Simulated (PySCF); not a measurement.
# C3H11AsBN: runs on many settings, part 2 of 2

PySCF 2.14.0. Atoms count from 0. The steps go on from the part before.

## 4. TDDFT and polarisability: wB97X-D/def2-SVPD

The job: settings as JSON, then the geometry in Å.

```
{"job": {"kind": "uv", "xc": "wB97X-D", "basis": "def2-SVPD", "nstates": 1, "ntriplets": 5, "tda": false, "scf": {"aux": "def2-qzvpp-jkfit"}}, "charge": 0, "multiplicity": 1}
C     -1.682807     0.801293    -0.637734
C     -0.909339     0.181934     0.524591
N      0.256709    -0.557079     0.073383
C     -0.032570    -1.952198    -0.184116
B      1.489768     0.022175    -0.157434
As     1.855387     1.994703     0.118394
H     -1.040935     1.497716    -1.177193
H     -2.549736     1.340873    -0.265487
H     -2.022608     0.034764    -1.330881
H     -0.583060     0.983592     1.196816
H     -1.564026    -0.489261     1.090673
H      0.859106    -2.451630    -0.554182
H     -0.825333    -2.054261    -0.931257
H     -0.359709    -2.452112     0.733646
H      2.333772    -0.672716    -0.597615
H      1.477537     1.997158     1.579936
H      3.290846     1.787078     0.508550
```

Method: TDDFT wB97X-D/def2-SVPD, vertical, gas phase, core orbitals frozen in the response.

Standard output:

```text
final grid: 127992 points
cycle   1  E = -2436.0098786199  dE = -1.543e-01  |g| = 2.988e-01  |ddm| = 6.037e+00
cycle   2  E = -2436.0269565829  dE = -1.708e-02  |g| = 1.937e-01  |ddm| = 8.247e-01
cycle   3  E = -2436.0333431471  dE = -6.387e-03  |g| = 5.048e-02  |ddm| = 3.937e-01
cycle   4  E = -2436.0338827983  dE = -5.397e-04  |g| = 2.201e-02  |ddm| = 9.771e-02
cycle   5  E = -2436.0339951270  dE = -1.123e-04  |g| = 3.864e-03  |ddm| = 3.776e-02
cycle   6  E = -2436.0340005871  dE = -5.460e-06  |g| = 9.482e-04  |ddm| = 1.236e-02
cycle   7  E = -2436.0340011268  dE = -5.397e-07  |g| = 3.327e-04  |ddm| = 5.013e-03
cycle   8  E = -2436.0340011788  dE = -5.203e-08  |g| = 1.152e-04  |ddm| = 1.285e-03
cycle   9  E = -2436.0340011863  dE = -7.458e-09  |g| = 2.965e-05  |ddm| = 5.359e-04
cycle  10  E = -2436.0340011869  dE = -6.330e-10  |g| = 9.320e-06  |ddm| = 1.521e-04
converged SCF energy = -2436.0340011869

Static polarisability (au): isotropic 92.757, principal 76.466 90.552 111.253

Singlet excitations
state   eV       nm        f      main configurations
  1   5.6629    218.9   0.03943   H->L 0.86

Triplet excitations (Tamm-Dancoff, eV): 4.9751 5.3683 5.7347 6.2005 6.8652
```

It took 2 min on 1 thread, shared host.

The orbitals next to the gap, with their largest atomic shares:

| orbital | eV | atoms |
| --- | --- | --- |
| HOMO−3 | -11.37 | As5 39 %, H16 26 %, H15 11 % |
| HOMO−2 | -10.68 | As5 38 %, B4 21 %, H15 14 % |
| HOMO−1 | -9.48 | N2 37 %, B4 18 %, As5 11 % |
| HOMO | -8.58 | As5 54 %, B4 13 %, N2 12 % |
| LUMO | 1.66 | B4 38 %, As5 23 %, N2 14 % |
| LUMO+1 | 1.96 | B4 36 %, As5 14 %, C3 7 % |
| LUMO+2 | 2.52 | As5 35 %, B4 14 %, H15 10 % |

With each of the 1 states as a Gaussian band of 0.4 eV half-width at 1/e, the curve within the window shown has maxima at 219 nm (ε 1,600) L/(mol cm). Beyond the last state computed it falls off for lack of states. The curve at chosen wavelengths:

nm, ε (L/mol/cm) and a bar:
```
      208        910 ###############
      209       1007 #################
      211       1195 ######################
      212       1282 #######################
      214       1430 ###########################
      215       1489 ############################
      217       1569 ##############################
      218       1590 ##############################
      220       1590 ##############################
      221       1571 ##############################
      222       1540 #############################
      224       1446 ###########################
      225       1385 ##########################
      227       1246 #######################
      228       1169 #####################
      230       1010 ##################
      231        931 ################
      232        852 ##############
      234        701 ###########
      235        631 #########
      237        503 #######
      238        446 #####
      240        345 ###
      241        301 ##
      243        226 #
      244        195
```

Leading natural transition orbitals of singlet state 1: the hole lies on As5 51 %; B4 18 %; H14 9 %; the particle on B4 35 %; H14, H15 about 14 % each; As5 15 %.

Ground-state properties from the same run:

| property | computed |
| --- | --- |
| dipole moment (D) | 2.65 |
| polarisability (Å³) | 13.75 |
| HOMO–LUMO gap (eV) | 10.25 |
| −ε(HOMO) (eV) | 8.58 |

Orbitals, density, ELF and potential are computed afterwards from the orbital file.

Frontier orbitals at wB97X-D/def2-SVPD, with the share of their density that lies nearest to each atom:

| orbital | energy (eV) | lies on |
| --- | --- | --- |
| HOMO | -8.58 | As5 52 %; N2 11 %; B4 11 % |
| LUMO | 1.66 | B4 33 %; H14 17 %; As5 14 % |

ELF in a plane through or near 7 of the atoms.

Values, 10 rows by 14 columns:
```
0.00 0.00 0.00 0.00 0.00 0.00 0.00 0.00 0.00 0.00 0.00 0.00 0.00 0.00
0.00 0.00 0.01 0.00 0.00 0.00 0.00 0.00 0.01 0.00 0.00 0.00 0.00 0.00
0.00 0.00 0.00 0.21 0.43 0.06 0.00 0.08 0.94 0.96 0.04 0.00 0.00 0.00
0.00 0.00 0.09 0.78 0.86 0.56 0.01 0.59 0.56 0.60 0.05 0.00 0.00 0.00
0.00 0.02 0.42 0.39 0.45 0.46 0.03 0.39 0.66 0.83 0.20 0.00 0.00 0.00
0.00 0.15 0.99 0.99 0.42 0.75 0.63 0.77 0.06 0.02 0.00 0.00 0.00 0.00
0.00 0.00 0.45 0.21 0.16 0.92 0.38 0.52 0.59 1.00 0.74 0.00 0.00 0.00
0.00 0.00 0.00 0.00 0.47 1.00 0.12 0.99 0.90 0.31 0.05 0.00 0.00 0.00
0.00 0.00 0.00 0.00 0.00 0.03 0.00 0.91 0.71 0.00 0.00 0.00 0.00 0.00
0.00 0.00 0.00 0.00 0.00 0.00 0.00 0.00 0.00 0.00 0.00 0.00 0.00 0.00
```
The map spans 12.7 Å across and 10.3 Å up, centred on the molecule. Atoms in the plane (x, y in Å): C0 (1.1, 1.5), B4 (-1.2, -0.8), As5 (-2.6, 0.7), H7 (1.5, 2.5), H11 (0.6, -2.6), H12 (1.9, -1.4), H16 (-3.8, -0.2).

On the surface of density 0.002 e/bohr³ the electrostatic potential runs from -0.85 V near As5 to 0.89 V near H12.

## 5. TDDFT and polarisability: M06-2X/def2-SVPD

Settings changed since step 4:

```diff
@@ -1,2 +1,2 @@
-{"job": {"kind": "uv", "xc": "wB97X-D", "basis": "def2-SVPD", "nstates": 1, "ntriplets": 5, "tda": false, "scf": {"aux": "def2-qzvpp-jkfit"}}, "charge": 0, "multiplicity": 1}
+{"job": {"kind": "uv", "xc": "M06-2X", "basis": "def2-SVPD", "nstates": 6, "ntriplets": 0, "tda": false, "scf": {"aux": "def2-universal-jfit", "max_cycle": 74}}, "charge": 0, "multiplicity": 1}
 C     -1.682807     0.801293    -0.637734
```

Method: M06-2X/def2-SVPD.

Standard output:

```text
NotImplementedError: meta-GGA kernel
```

Wall time 69 s (1 thread, shared host).

Diagnosis: This response code has no terms for the kinetic-energy density, so it refuses meta-GGA functionals here. The remedy is to take a GGA or a hybrid, or another code.

## 6. Shielding tensors: PBE0/STO-3G

Settings changed since step 5:

```diff
@@ -1,2 +1,2 @@
-{"job": {"kind": "uv", "xc": "M06-2X", "basis": "def2-SVPD", "nstates": 6, "ntriplets": 0, "tda": false, "scf": {"aux": "def2-universal-jfit", "max_cycle": 74}}, "charge": 0, "multiplicity": 1}
+{"job": {"kind": "nmr", "xc": "PBE0", "basis": "STO-3G", "pop": false, "scf": {"aux": "def2-universal-jkfit"}}, "charge": 0, "multiplicity": 1}
 C     -1.682807     0.801293    -0.637734
```

Level: GIAO PBE0/STO-3G NMR shielding, non-relativistic, gas phase.

Standard output:

```text
final grid: 127992 points
cycle   1  E = -2408.1983354113  dE = -2.178e+00  |g| = 4.980e-01  |ddm| = 4.866e+00
cycle   2  E = -2408.2729992671  dE = -7.466e-02  |g| = 2.904e-01  |ddm| = 1.514e+00
cycle   3  E = -2408.3116771370  dE = -3.868e-02  |g| = 3.372e-02  |ddm| = 6.090e-01
cycle   4  E = -2408.3120922889  dE = -4.152e-04  |g| = 1.124e-02  |ddm| = 7.208e-02
cycle   5  E = -2408.3121416601  dE = -4.937e-05  |g| = 3.381e-03  |ddm| = 2.273e-02
cycle   6  E = -2408.3121448669  dE = -3.207e-06  |g| = 1.071e-03  |ddm| = 5.425e-03
cycle   7  E = -2408.3121452382  dE = -3.713e-07  |g| = 9.692e-05  |ddm| = 1.630e-03
cycle   8  E = -2408.3121452414  dE = -3.264e-09  |g| = 3.192e-05  |ddm| = 1.857e-04
cycle   9  E = -2408.3121452418  dE = -3.474e-10  |g| = 4.736e-06  |ddm| = 4.976e-05
converged SCF energy = -2408.3121452418

GIAO shielding tensors (ppm)
atom      isotropic    diamagn.    paramagn.     s11        s22        s33       span
  0 C      217.579     245.400     -27.822    207.865    215.530    229.342     21.477
  1 C      188.447     246.551     -58.104    171.331    176.672    217.339     46.009
  2 N      228.165     312.630     -84.465    148.191    257.874    278.430    130.239
  3 C      192.263     245.166     -52.903    165.086    181.903    229.799     64.713
  4 B       76.141     200.847    -124.706     19.401     74.464    134.557    115.157
  5 As    2503.846    2853.558    -349.712   2472.345   2506.108   2533.084     60.739
  6 H       31.921      31.760       0.161     25.502     32.033     38.228     12.726
  7 H       32.054      30.119       1.935     27.116     27.986     41.061     13.945
  8 H       31.987      31.567       0.420     26.182     30.387     39.394     13.212
  9 H       30.422      34.438      -4.017     25.089     30.449     35.728     10.639
 10 H       30.971      32.882      -1.911     25.745     29.299     37.868     12.123
 11 H       30.388      31.003      -0.615     24.848     28.726     37.590     12.741
 12 H       30.553      31.464      -0.911     25.184     29.393     37.081     11.897
 13 H       30.761      30.885      -0.124     26.053     28.059     38.171     12.117
 14 H       27.831      33.882      -6.051     25.586     26.664     31.242      5.656
 15 H       32.401      33.647      -1.245     24.324     29.268     43.613     19.289
 16 H       32.238      31.278       0.960     24.776     26.721     45.216     20.439
```

Wall time 16 s (1 thread, shared host).

Shifts follow as δ = σ(reference) − σ, with reference shieldings (ppm) from runs at the same level and on the same kind of geometry: 1H TMS 33.02, 13C TMS 236.2, 15N NH3 296.4, 11B BF3·OEt2 129.3. The references are single molecules in the gas phase, so shifts against H2O, NH3, PH3, H3PO4 or CFCl3 are not on the usual liquid scales and can be off by tens of ppm. Atoms listed in one row are averaged.

| atoms | environment | σ (ppm) | δ (ppm) |
| --- | --- | --- | --- |
| C1 | sp3 CH2 bonded to N | 188.4 | 47.7 |
| C3 | methyl carbon bonded to N | 192.3 | 43.9 |
| C0 | methyl carbon | 217.6 | 18.6 |
| H14 | hydrogen on a boron bonded to As, N | 27.83 | 5.19 |
| H11, H12, H13 | hydrogen on a methyl carbon bonded to N | 30.57 | 2.45 |
| H9, H10 | hydrogen on an sp3 CH2 bonded to N | 30.70 | 2.32 |
| H6, H7, H8 | hydrogen on a methyl carbon | 31.99 | 1.03 |
| H15, H16 | hydrogen on an arsenic bonded to B | 32.32 | 0.70 |
| N2 | nitrogen bonded to 2 C, B | 228.2 | 68.3 |
| B4 | boron bonded to As, N, H | 76.1 | 53.1 |
| As5 | arsenic bonded to B, 2 H | 2504 | – |

## 7. What came out

What follows sums up all 2 parts.

| quantity | value |
| --- | --- |
| largest coupling of the table (HCTH407/aug-cc-pVDZ) | 1J(C,H) C3–H11, 139.3 Hz |
| lowest singlet (wB97X-D/def2-SVPD) | 5.66 eV (219 nm), f = 0.039 |
| lowest triplet | 4.98 eV |
| surface potential, least and greatest | -0.85 V and 0.89 V |
| 13C shifts against TMS (PBE0/STO-3G) | 47.7, 43.9, 18.6 ppm |
| 1H shifts against TMS (PBE0/STO-3G, means over atoms taken as alike) | 5.19, 2.45, 2.32, 1.03, 0.70 ppm |
| 15N shifts against NH3 (PBE0/STO-3G) | 68.3 ppm |
| 11B shifts against BF3·OEt2 (PBE0/STO-3G) | 53.1 ppm |
| shieldings of As (PBE0/STO-3G) | As5 2503.8 ppm |
| property runs in this session | 5, of which 1 failed and 2 gave unsound results |

What this shows: A minimal basis gives no usable values, so read them as a test of settings alone. Of the pairs tabulated at HCTH407/aug-cc-pVDZ, C3–H11 (mean over like pairs) couples most strongly (139.3 Hz; Fermi contact 138.1 Hz). Couplings across rotatable bonds belong to this one conformer; where others are populated, the observed values are averages. The first singlet state (HOMO→LUMO 0.86) lies at 5.66 eV and is weak. The lowest triplet lies 0.69 eV below the lowest singlet (triplets in Tamm-Dancoff, singlets in full TDDFT). At PBE0/STO-3G: Shielding is most anisotropic at N2 (span 130 ppm, paramagnetic term -84 ppm). Spin-orbit coupling is left out, which matters for shieldings and couplings at and beside the heavy atoms. Couplings from bases without tight functions are rough.

Hardware used for the timed run behind this: one thread of Intel Xeon Platinum 8259CL. The machine was shared with other jobs.
